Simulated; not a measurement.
# PdCl (element-swapped structure): how the settings move a relaxation

Aim: see which settings change the result for PdCl (element-swapped structure), by how much, and at what cost.

Computed with an electronic-structure code (reference: DFT PBE, plane waves, PAW, scalar-relativistic, no spin polarisation, unless a step's input says otherwise).

1 further run of the same task is left out (set aside as unsound or not needed).

## (1) The system as given

The structure is tetragonal, space group P4/mmm (No. 123). Conventional cell: a = 3.052 Å, b = 3.052 Å, c = 3.660 Å, α = 90.00°, β = 90.00°, γ = 90.00°. Cl (site symmetry 4/mmm) has 8 Pd at 2.83 Å as nearest neighbours. Pd (site symmetry 4/mmm) is surrounded by 8 Cl at 2.83 Å and 4 Pd at 3.05 Å.

Structure file:

```
CELL_PARAMETERS angstrom
3.05168 0.00000 0.00000
0.00000 3.05168 0.00000
0.00000 0.00000 3.65988
ATOMIC_POSITIONS crystal
Cl 0.00000 0.00000 0.00000
Pd 0.50000 0.50000 0.50000
```

## (2) Reference

input.yaml reads:

```yaml
crystal:
  lattice:
    - [3.05168, 0.0, 0.0]
    - [0.0, 3.05168, 0.0]
    - [0.0, 0.0, 3.65988]
  atoms:
    - { symbol: Cl, position: [0.0, 0.0, 0.0] }
    - { symbol: Pd, position: [0.5, 0.5, 0.5] }
  symmetry: { tolerance: 0.0003 }
kpoints:
  mp_grid: { grid: [6, 6, 5], shift: [0, 0, 0] }
magnetization:
  spin_polarized: false
scf:
  occupations: { method: fermi_dirac, width: 0.0179 }
hamiltonian:
  pseudopotentials: { kind: paw }
  xc: pbe
basis:
  ecutwfc: 420
output:
  forces: true
  stress: true
  eigenvalues: true
relax:
  max_steps: 40
  cell: {}
```

On the command line:

```
> dft run input.yaml --threads 1 --pin off --max-ram 2560MiB --backend cpu --events-out ev --progress --plain --runs-dir out
```

Log (excerpt; [...] marks lines left out):

```text
Warning: RAYON_NUM_THREADS=1 ignored (pool sized by the plan → 1); use --threads N
[...]
Pseudopotentials: kind: paw
Pseudopotential: Cl, paw, valence charge 7, recommended cutoff 420 eV (normal), Cl.paw
Pseudopotential: Pd, paw, valence charge 18, recommended cutoff 420 eV (normal), Pd.paw
Functional definition: PBE
[...]
Crystal: 2 atoms, lattice volume = 34.084 Å³
Basis set: ecut = 420 eV, 653 PW (Γ), exchange–correlation on 48×48×50 points (8 copies of the dense FFT grid, shifted against one another)
Bands: 17, of which v1, the nominal top of the filled ones, is band 13 counted from 1 (12 counted from 0)
Symmetry: 16 space group operations
Space group: P4/mmm (ITA 123), of the structure as read, at distance tolerance 9.7e-4 Å
[...]
        0.000000       0.000000      -0.000626
  P = ⅓ Tr σ = 0.0012 GPa (0.012 kbar)
--- Band table (eV; the first three rows and the last of 30) ---
  k-point 0: bands = ["-71.1953", "-36.9619", "-36.9566", "-36.9566", "-4.5865", "9.1059", "9.1059", "9.1097", "9.3530", "9.3561", "11.0267", "11.0267", "11.0292", "12.6707", "20.9404", "20.9412", "27.1010"]
[...]
--- Relaxed structure (6 steps of the walk, 6 accepted, 2 SCFs on fresh bases) ---
  F+E_penalty+E_count = -8051.89999174 eV   max|allowed force component| = 1.617e-29 eV/Å   (the final SCF, on the basis selected at the relaxed cell)
  cell:  # Å, volume = 34.2041 Å³
    - [3.246567233777317, -2.5378107719925086e-33, 0.0]
    - [-2.5378107719925086e-33, 3.246567233777317, 0.0]
    - [0.0, 0.0, 3.245106007648805]
  atoms:
    - { symbol: Cl, position: [6.311048158349616e-34, 5.127726628659064e-35, 0.0] }
    - { symbol: Pd, position: [0.5, 0.5, 0.5] }
```

Wall time 9.5 s (1 thread of Arm Neoverse V2, shared host); peak memory 0.36 GiB.

[end of part 1 of 3]
